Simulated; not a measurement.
# SrIr2: the cost of one run

Method: DFT PBE, scalar-relativistic, plane waves, PAW.

The COD entry's cell or inner coordinates are ideal or old and differ from later refinements, so a difference from it is no clean test against experiment.

1 further run of the same task is left out (set aside as unsound or not needed).

## (1) The structure to begin with

Symmetry: Fd-3m, No. 227, cubic system. The conventional cell has a = 7.754 Å, b = 7.754 Å, c = 7.754 Å, α = 90.00°, β = 90.00°, γ = 90.00°. Around Sr (site symmetry -43m) lie 12 Ir at 3.21 Å and 4 Sr at 3.36 Å. Ir (site symmetry -3m) is surrounded by 6 Ir at 2.74 Å.

Structure file:

```xyz
6
Lattice="0.0000 3.8770 3.8770 3.8770 0.0000 3.8770 3.8770 3.8770 0.0000" Properties=species:S:1:pos:R:3 pbc="T T T"
Sr    0.0000    0.0000    0.0000
Sr    1.9385    1.9385    1.9385
Ir    4.8463    4.8463    4.8463
Ir    4.8463    2.9078    2.9078
Ir    2.9078    2.9078    4.8463
Ir    2.9078    4.8463    2.9078
```

This cell was relaxed beforehand with the same method: volume 19.43 Å³/atom, gap on the mesh none (metal).

## (2) Strained cells: the elastic tensor

File input.yaml:

```yaml
crystal:
  lattice:
    - [0.0, 3.8770447175, 3.8770447175]
    - [3.8770447175, 0.0, 3.8770447175]
    - [3.8770447175, 3.8770447175, 0.0]
  atoms:
    - { symbol: Sr, position: [0.0, 0.0, 0.0] }
    - { symbol: Sr, position: [0.25, 0.25, 0.25] }
    - { symbol: Ir, position: [0.625, 0.625, 0.625] }
    - { symbol: Ir, position: [0.125, 0.625, 0.625] }
    - { symbol: Ir, position: [0.625, 0.625, 0.125] }
    - { symbol: Ir, position: [0.625, 0.125, 0.625] }
basis:
  ecutwfc: 420
kpoints:
  mp_grid: { grid: [4, 4, 4] }
hamiltonian:
  xc: pbe
scf:
  occupations: { method: fermi_dirac, width: 0.15 }
output:
  forces: true
  stress: true
  eigenvalues: true
elastic:
  mode: relaxed_ion
  amplitude: 0.005
  stencil: two_point
```

Run with:

```console
dft run input.yaml --threads 1 --pin off --max-ram 2560MiB --backend cpu --events-out ev --progress --plain --runs-dir out
```

What time and memory should one allow on 1 thread of Intel Xeon Platinum 8259CL at 2.50GHz (Skylake/Cascade Lake), shared host?

About 61 s, with a peak of 0.49 GiB.
